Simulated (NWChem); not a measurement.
**Atomisation of tert-butylamine (C4H11N)**

SMILES: CC(C)(C)N
```xyz
16

C     -1.2819     0.8201     0.0000
C      0.0030    -0.0198     0.0000
C      0.8242     0.2914    -1.2508
C      0.8242     0.2914     1.2508
N     -0.2698    -1.4568     0.0000
H     -1.0694     1.9015     0.0000
H     -1.8921     0.5989     0.8911
H     -1.8921     0.5989    -0.8911
H      1.7420    -0.3147    -1.2638
H      1.1024     1.3556    -1.2925
H      0.2520     0.0588    -2.1642
H      1.7420    -0.3147     1.2638
H      0.2520     0.0588     2.1642
H      1.1024     1.3556     1.2925
H     -0.8342    -1.7002     0.8137
H     -0.8342    -1.7002    -0.8137
```
Charge 0, spin multiplicity 1.

Program: NWChem. Structure: optimised with PBE0/def2-SVP, held to Cs symmetry and with no frequency check, so it may be a saddle point. It is one conformer; others weren't searched.

Basis set: def2-SVP. The atomisation energy is electronic alone: no zero-point, thermal, spin-orbit or counterpoise terms. No value is extrapolated to the basis-set limit. Free atoms are single determinants with multiplicities C 3, N 4, H 2. Correlated methods freeze the same cores in atoms and molecule, 5 orbitals in all.

No SCF solution was tested for a lower state. Open-shell Hartree-Fock references start from PBE0 orbitals.

Q: One of these methods gave an atomisation energy of 1106.9 kcal/mol. Which?
(A) HF
(B) LDA (SVWN5)
(C) BLYP
(D) PBE

A: A, HF. The others give 1680.3 (LDA (SVWN5)), 1456.3 (BLYP), 1499.2 (PBE).
